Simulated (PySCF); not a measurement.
# C3H8O2S2Si: a tour of settings, part 2 of 2

PySCF 2.14.0. Atoms count from 0.

## Step 5: Indirect couplings: BLYP/pcSseg-1

The job: settings as JSON, then the geometry in Å.

```
{"job": {"kind": "j", "xc": "BLYP", "basis": "pcSseg-1", "scf": {"aux": "def2-qzvpp-jkfit"}}, "charge": 0, "multiplicity": 1}
O      0.412047     0.304065    -1.431683
S     -0.489960    -0.676195    -0.874828
O     -0.893301    -1.751217    -1.730044
C     -1.858362     0.111783     0.063277
C     -1.063077    -0.110891     1.349115
C      0.009593    -1.091605     0.845566
S      1.708366    -0.766434     1.268046
Si     2.215373     1.030168     0.140719
H     -2.752237    -0.496645    -0.018364
H     -2.064371     1.144035    -0.195614
H     -1.654384    -0.524475     2.165236
H     -0.595741     0.810825     1.696098
H     -0.207751    -2.134384     1.061790
H      3.293289     1.465993     1.034162
H      1.143175     2.002144     0.292932
H      2.789743     0.691777    -1.142850
```

Method: BLYP/pcSseg-1 indirect spin-spin coupling, non-relativistic, gas phase.

The program printed:

```text
final grid: 134440 points
cycle   1  E = -1354.8889271766  dE =  1.637e+00  |g| = 1.343e+00  |ddm| = 4.076e+00
cycle   2  E = -1352.8575138573  dE =  2.031e+00  |g| = 3.428e+00  |ddm| = 4.380e+00
cycle   3  E = -1355.1429261763  dE = -2.285e+00  |g| = 5.190e-01  |ddm| = 3.804e+00
cycle   4  E = -1355.1976491253  dE = -5.472e-02  |g| = 2.761e-01  |ddm| = 8.064e-01
cycle   5  E = -1355.2135718799  dE = -1.592e-02  |g| = 1.067e-01  |ddm| = 2.987e-01
cycle   6  E = -1355.2155131386  dE = -1.941e-03  |g| = 4.492e-02  |ddm| = 1.193e-01
cycle   7  E = -1355.2158684863  dE = -3.553e-04  |g| = 1.360e-02  |ddm| = 4.795e-02
cycle   8  E = -1355.2159107701  dE = -4.228e-05  |g| = 3.667e-03  |ddm| = 1.691e-02
cycle   9  E = -1355.2159135824  dE = -2.812e-06  |g| = 1.085e-03  |ddm| = 4.673e-03
cycle  10  E = -1355.2159138392  dE = -2.568e-07  |g| = 3.946e-04  |ddm| = 1.831e-03
cycle  11  E = -1355.2159138759  dE = -3.666e-08  |g| = 1.807e-04  |ddm| = 7.366e-04
cycle  12  E = -1355.2159138836  dE = -7.774e-09  |g| = 3.897e-05  |ddm| = 2.477e-04
cycle  13  E = -1355.2159138839  dE = -2.169e-10  |g| = 2.884e-05  |ddm| = 7.866e-05
converged SCF energy = -1355.2159138839

Indirect spin-spin couplings (Hz)
  i      j    bonds     total        FC       PSO       DSO        SD
  0 O    3 C    2     -1.253    -1.489     0.210     0.025         -
  0 O    4 C    3     -0.316    -0.324    -0.015     0.022         -
  0 O    5 C    2     -0.526    -0.665     0.131     0.008         -
  0 O    7 Si   4      3.804     3.305     0.355     0.060     0.085
  0 O    8 H    3     -0.534    -0.748    -0.105     0.319         -
  0 O    9 H    3      0.168     0.181     0.041    -0.054         -
  0 O   10 H    4     -0.712    -0.783    -0.194     0.265         -
  0 O   12 H    3      0.168    -0.032    -0.108     0.308         -
  0 O   13 H    5     -8.752    -8.843    -0.085     0.176         -
  0 O   14 H    5     -7.878    -7.749     0.177    -0.306         -
  0 O   15 H    5    -10.923   -10.835     0.264    -0.352         -
  1 S    3 C    1     -0.714    -1.093     0.305     0.075         -
  1 S    4 C    2      2.707     2.768    -0.097     0.036         -
  1 S    5 C    1     -2.154    -2.742     0.499     0.089         -
  1 S    7 Si   3      0.321     0.318     0.000    -0.005     0.008
  1 S    8 H    2     -0.442    -0.617     0.128     0.047         -
  1 S    9 H    2     -1.541    -1.709     0.140     0.027         -
  1 S   10 H    3     11.838    11.899     0.003    -0.065         -
  1 S   11 H    3      0.443     0.507    -0.072     0.008         -
  1 S   12 H    2     -0.866    -1.113     0.180     0.067         -
  1 S   15 H    4      4.657     4.660     0.006    -0.010         -
  2 O    3 C    2     -1.302    -1.516     0.173     0.041         -
  2 O    4 C    3     -0.384    -0.796     0.347     0.065         -
  2 O    5 C    2     -1.591    -1.236    -0.388     0.033         -
  2 O    8 H    3     -0.105     0.032    -0.097    -0.040         -
  2 O    9 H    3     -0.207    -0.315    -0.153     0.261         -
  2 O   12 H    3     -0.232    -0.023    -0.166    -0.042         -
  2 O   13 H    5     -0.238    -0.358    -0.083     0.203         -
  2 O   14 H    5     -0.151    -0.336    -0.040     0.225         -
  2 O   15 H    5     -0.188    -0.255    -0.033     0.101         -
  3 C    4 C    1     44.615    44.340     0.001     0.274         -
  3 C    5 C    2     12.552    13.050    -0.586     0.088         -
  3 C    6 S    3     -0.440    -0.128    -0.297    -0.015         -
  3 C    8 H    1    163.608   161.881     0.674     1.053         -
  3 C    9 H    1    165.466   163.828     0.599     1.039         -
  3 C   10 H    2     -0.032    -0.137     0.152    -0.047         -
  3 C   11 H    2     -2.515    -2.577     0.017     0.045         -
  3 C   12 H    3      0.263     0.406    -0.026    -0.117         -
  3 C   13 H    5      0.784     0.921     0.113    -0.249         -
  3 C   14 H    5      0.411     0.335    -0.141     0.218         -
  3 C   15 H    5      0.729     0.848     0.136    -0.254         -
  4 C    5 C    1     45.336    45.231    -0.225     0.329         -
  4 C    6 S    2      0.817     0.942    -0.134     0.009         -
  4 C    7 Si   3     -0.735    -0.768     0.024    -0.011     0.020
  4 C    8 H    2     -2.286    -2.426     0.180    -0.040         -
  4 C    9 H    2     -1.274    -1.374     0.159    -0.058         -
  4 C   10 H    1    154.651   152.743     0.886     1.022         -
  4 C   11 H    1    158.872   157.012     0.725     1.135         -
  4 C   12 H    2     -1.300    -1.445     0.096     0.048         -
  4 C   14 H    4      0.411     0.273    -0.189     0.326         -
  4 C   15 H    4     -0.215    -0.087     0.128    -0.256         -
  5 C    6 S    1    -16.907   -15.969    -1.002     0.064         -
  5 C    7 Si   2      1.963     1.794     0.160    -0.019     0.028
  5 C    8 H    3      0.247     0.401    -0.095    -0.058         -
  5 C    9 H    3      7.734     7.863     0.168    -0.298         -
  5 C   10 H    2      0.348     0.190     0.033     0.125         -
  5 C   11 H    2     -3.814    -4.023    -0.016     0.226         -
  5 C   12 H    1    174.633   173.066     0.150     1.417         -
  5 C   13 H    3      4.897     5.134     0.068    -0.306         -
  5 C   14 H    3      2.112     2.098    -0.143     0.157         -
  5 C   15 H    3     -0.514    -0.413     0.031    -0.131         -
  6 S    7 Si   1     16.826    16.186     2.487    -0.021    -1.826
  6 S    9 H    4     -0.365    -0.294    -0.001    -0.071         -
  6 S   10 H    3      0.274     0.304     0.014    -0.044         -
  6 S   11 H    3      1.638     1.576    -0.010     0.072         -
  6 S   12 H    2      5.873     5.932    -0.067     0.008         -
  6 S   13 H    2     11.277    11.266    -0.000     0.011         -
  6 S   14 H    2      0.618     0.696    -0.047    -0.031         -
  6 S   15 H    2      1.457     1.515    -0.018    -0.040         -
  7 Si   9 H    5     -0.194    -0.215     0.003     0.008     0.010
  7 Si  12 H    3     -6.226    -6.317    -0.163     0.286    -0.033
  7 Si  13 H    1   -171.793  -171.892     0.845    -0.294    -0.452
  7 Si  14 H    1   -241.160  -241.280     0.996    -0.367    -0.510
  7 Si  15 H    1   -275.881  -276.100     1.183    -0.332    -0.632
  8 H    9 H    2    -10.500   -10.802     2.368    -2.067         -
  8 H   10 H    3      8.165     7.903    -0.135     0.397         -
  8 H   11 H    3      8.610     8.739     2.015    -2.144         -
  8 H   12 H    4      0.400     0.295     0.071     0.034         -
  8 H   13 H    6     -0.490    -0.034     0.764    -1.220         -
  8 H   15 H    6     -0.565    -0.135     0.851    -1.281         -
  9 H   10 H    3      2.312     2.403     1.487    -1.578         -
  9 H   11 H    3      8.877     8.495    -0.345     0.727         -
  9 H   12 H    4     -1.292    -0.924     1.634    -2.002         -
  9 H   13 H    6     -0.323     0.056     0.360    -0.739         -
  9 H   14 H    6      0.812     0.262    -0.874     1.424         -
  9 H   15 H    6     -0.434    -0.151     0.413    -0.696         -
 10 H   11 H    2    -12.016   -12.349     2.033    -1.700         -
 10 H   12 H    3      7.303     6.864    -0.281     0.720         -
 10 H   13 H    5     -0.318     0.017     0.575    -0.910         -
 10 H   15 H    5     -0.333     0.153     0.894    -1.380         -
 11 H   12 H    3      6.953     7.015     1.925    -1.987         -
 11 H   13 H    5     -0.175     0.017    -0.259     0.068         -
 11 H   14 H    5      0.661    -0.375    -1.949     2.984         -
 11 H   15 H    5     -0.641    -0.041     0.331    -0.931         -
 12 H   13 H    4     -0.278     0.379     0.866    -1.523         -
 12 H   14 H    4     -0.765    -0.377     0.974    -1.362         -
 12 H   15 H    4     -0.604    -0.137     0.708    -1.174         -
 13 H   14 H    2      4.648     5.483     0.557    -1.391         -
 13 H   15 H    2     13.940    14.924     0.730    -1.714         -
 14 H   15 H    2      8.227     9.892     0.992    -2.657         -
```

Run time: 1.8 min. Hardware: 1 thread, shared host.

This basis has no tight s functions, so the Fermi-contact terms are rough.


```tsv
pair	bonds	J (Hz)	Fermi contact (Hz)	dihedral (°)
Si7–H13	1	-229.6	-229.8	–
C5–H12	1	174.6	173.1	–
C3–H9	1	165.5	163.8	–
C3–H8	1	163.6	161.9	–
C4–H11	1	158.9	157.0	–
C4–H10	1	154.7	152.7	–
C4–C5	1	45.3	45.2	–
C3–C4	1	44.6	44.3	–
C5–S6	1	-16.9	-16.0	–
C3–C5	2	12.6	13.1	–
H10–H11	2	-12.0	-12.3	–
H8–H9	2	-10.5	-10.8	–
H13–H14	2	8.9	10.1	–
S6–H12	2	5.9	5.9	–
S6–H13	2	4.5	4.5	–
C5–H11	2	-3.8	-4.0	–
S1–C4	2	2.7	2.8	–
C3–H11	2	-2.5	-2.6	–
S1–H10	3	11.8	11.9	–
H9–H11	3	8.9	8.5	-15
H8–H11	3	8.6	8.7	-146
H8–H10	3	8.2	7.9	-23
C5–H9	3	7.7	7.9	–
H10–H12	3	7.3	6.9	23
H11–H12	3	7.0	7.0	144
Si7–H12	3	-6.2	-6.3	160
H9–H10	3	2.3	2.4	108
O0–Si7	4	3.8	3.3	–
S1–H15	4	1.6	1.6	–
H9–H12	4	-1.3	-0.9	–
```

The spin-dipole term was solved for some atoms only; pairs without it lack that part.

The response was solved for the nuclei of C, H, Si alone, so couplings that need other nuclei can be missing.

Quadrupole couplings from the field gradients of the same density:

```tsv
atom	isotope	eQq/h (MHz)	η
S6	33S	37.2	0.99
O0	17O	-7.651	0.15
O2	17O	-7.406	0.15
S1	33S	2.485	0.72
```

## Step 6: Excited states and response: PBE0/def2-SVPD

The job, as its differences from that of step 5:

```diff
@@ -1,2 +1,2 @@
-{"job": {"kind": "j", "xc": "BLYP", "basis": "pcSseg-1", "scf": {"aux": "def2-qzvpp-jkfit"}}, "charge": 0, "multiplicity": 1}
+{"job": {"kind": "uv", "xc": "PBE0", "basis": "def2-SVPD", "nstates": 12, "ntriplets": 2, "tda": false}, "charge": 0, "multiplicity": 1}
 O      0.412047     0.304065    -1.431683
```

Level: TDDFT PBE0/def2-SVPD, vertical, gas phase, core orbitals frozen in the response.

The program printed:

```text
coarse grid: 15264 points
cycle   1  E = -1353.8110702672  dE =  1.728e+00  |g| = 1.038e+00  |ddm| = 5.900e+00
cycle   2  E = -1353.1369244765  dE =  6.741e-01  |g| = 2.136e+00  |ddm| = 3.938e+00
cycle   3  E = -1354.0153170424  dE = -8.784e-01  |g| = 1.802e-01  |ddm| = 2.899e+00
cycle   4  E = -1354.0220320012  dE = -6.715e-03  |g| = 9.051e-02  |ddm| = 4.635e-01
cycle   5  E = -1354.0239815793  dE = -1.950e-03  |g| = 2.524e-02  |ddm| = 1.721e-01
cycle   6  E = -1354.0241100114  dE = -1.284e-04  |g| = 8.070e-03  |ddm| = 4.157e-02
cycle   7  E = -1354.0241222310  dE = -1.222e-05  |g| = 2.281e-03  |ddm| = 1.227e-02
cycle   8  E = -1354.0241234773  dE = -1.246e-06  |g| = 5.655e-04  |ddm| = 4.266e-03
final grid: 134440 points
cycle   9  E = -1354.1807052881  dE = -3.745e-05  |g| = 1.176e-02  |ddm| = 1.967e-01
cycle  10  E = -1354.1806497654  dE =  5.552e-05  |g| = 1.963e-02  |ddm| = 4.342e-02
cycle  11  E = -1354.1807359363  dE = -8.617e-05  |g| = 2.635e-03  |ddm| = 2.829e-02
cycle  12  E = -1354.1807374065  dE = -1.470e-06  |g| = 3.413e-04  |ddm| = 4.484e-03
cycle  13  E = -1354.1807374339  dE = -2.748e-08  |g| = 1.325e-04  |ddm| = 1.022e-03
cycle  14  E = -1354.1807374371  dE = -3.179e-09  |g| = 7.274e-05  |ddm| = 2.888e-04
cycle  15  E = -1354.1807374381  dE = -9.809e-10  |g| = 1.946e-05  |ddm| = 1.057e-04
converged SCF energy = -1354.1807374381

Static polarisability (au): isotropic 105.175, principal 93.887 100.171 121.468

Singlet excitations
state   eV       nm        f      main configurations
  1   5.8598    211.6   0.00827   H->L+1 0.67, H->L+2 0.16
  2   5.9289    209.1   0.01098   H->L 0.85, H->L+1 0.11
  3   6.3266    196.0   0.01163   H->L+2 0.70, H->L+3 0.12
  4   6.5119    190.4   0.00301   H->L+3 0.66, H->L+4 0.15, H->L+1 0.10
  5   6.6445    186.6   0.03893   H->L+4 0.74
  6   6.8088    182.1   0.00260   H->L+6 0.84
  7   7.0394    176.1   0.01046   H->L+5 0.91
  8   7.1836    172.6   0.02460   H-1->L 0.65, H-1->L+1 0.29
  9   7.3114    169.6   0.01430   H->L+7 0.84
 10   7.3989    167.6   0.09115   H-1->L+1 0.45, H-1->L 0.24, H-1->L+2 0.11
 11   7.5358    164.5   0.02041   H-1->L+2 0.60, H-1->L+3 0.14
 12   7.6120    162.9   0.01157   H-2->L 0.63, H->L+8 0.08

Triplet excitations (Tamm-Dancoff, eV): 5.2909 5.5749
```

Run time: 2.5 min. Hardware: 1 thread, shared host.

The orbitals next to the gap, with their largest atomic shares:

```tsv
orbital	eV	atoms
HOMO−3	-9.44	O0 38 %, S6 14 %, Si7 9 %
HOMO−2	-8.90	O0 22 %, Si7 21 %, O2 19 %
HOMO−1	-8.49	S6 34 %, O2 12 %, C5 11 %
HOMO	-7.23	S6 64 %, C5 9 %, Si7 8 %
LUMO	-0.08	S6 23 %, Si7 17 %, C5 9 %
LUMO+1	0.09	S6 34 %, C5 12 %, S1 10 %
LUMO+2	0.19	Si7 19 %, S1 12 %, S6 10 %
```

With each of the 12 states as a Gaussian band of 0.4 eV half-width at 1/e, the curve within the window shown has maxima at 169 nm (ε 6,300) L/(mol cm). Beyond the last state computed it falls off for lack of states. The curve at chosen wavelengths:

(nm, ε (L/mol/cm)): (157, 1421), (160, 2913), (163, 4655), (166, 5971), (170, 6237), (173, 5458), (176, 4400), (179, 3517), (182, 2967), (185, 2661), (189, 2363), (192, 2108), (195, 1829), (198, 1572), (201, 1369), (204, 1223), (208, 1075), (211, 965), (214, 838), (217, 695), (220, 546), (223, 407), (227, 253), (230, 167), (233, 105), (236, 63)

Further results of this job:

```tsv
property	computed
dipole moment (D)	4.32
polarisability (Å³)	15.59
HOMO–LUMO gap (eV)	7.16
−ε(HOMO) (eV)	7.23
```

## Step 7: Comparing the runs: NMR shifts

Isotropic shieldings (ppm) of some atoms, chosen among heavy atoms and hydrogens apart, means over like atoms, with basis size and wall time:

```tsv
run	C3	H12	H13	O0	S1	S6	Si7	functions	time
PBE0/pcSseg-0 in tetrahydrofuran	119.1	27.83	28.68	136.3	186	702	443.8	100	35 s
PW91/cc-pVDZ	130.0	26.66	26.76	111.8	250	626	466.8	164	1.7 min
```

## Step 8: Summary of results

This closing draws on all 2 parts.

| quantity | value |
| --- | --- |
| shieldings of C, H (PBE0/pcSseg-0, tetrahydrofuran, a mean where the table joins atoms) | C5 108.4, C3 119.1, C4 171.3, H12 27.8, H13 28.7, H8 28.9, H9 29.0, H10 30.3 ppm and more |
| largest coupling of the table (BLYP/pcSseg-1) | ¹J(Si,H) Si7–H13, -229.6 Hz |
| lowest singlet (PBE0/def2-SVPD) | 5.86 eV (212 nm), f = 0.008 |
| brightest single state of those computed | state 10, 7.40 eV, f = 0.091 |
| lowest triplet | 5.29 eV |
| range of the shielding of S6 | 626 to 702 ppm |
| property runs in this session | 5, of which 0 failed and 1 gave unsound results |

What this shows: Single values in the summary come from the first run of each kind that ended normally (PBE0/def2-SVPD; PBE0/pcSseg-0; BLYP/pcSseg-1), which need not be the best level. At PBE0/pcSseg-0: Shielding is most anisotropic at S6 (span 520 ppm, paramagnetic term -352 ppm). Of the pairs tabulated at BLYP/pcSseg-1, Si7–H13 (mean over like pairs) couples most strongly (-229.6 Hz; Fermi contact -229.8 Hz). Couplings across rotatable bonds belong to this one conformer; where others are populated, the observed values are averages. The first singlet state (HOMO→LUMO+1 0.67, HOMO→LUMO+2 0.16) lies at 5.86 eV and is weak; of the 12 states computed, the strongest absorption comes from state 10 at 7.40 eV. The lowest triplet lies 0.57 eV below the lowest singlet (triplets in Tamm-Dancoff, singlets in full TDDFT). States above −ε(HOMO) lie where TDDFT describes them poorly and they hang on the basis; the brightest is among them. In ppm, S6 moves most: its shielding spreads over 76 ppm, from 626 (PW91/cc-pVDZ) to 702 (PBE0/pcSseg-0 in tetrahydrofuran). Couplings from bases without tight functions are rough.
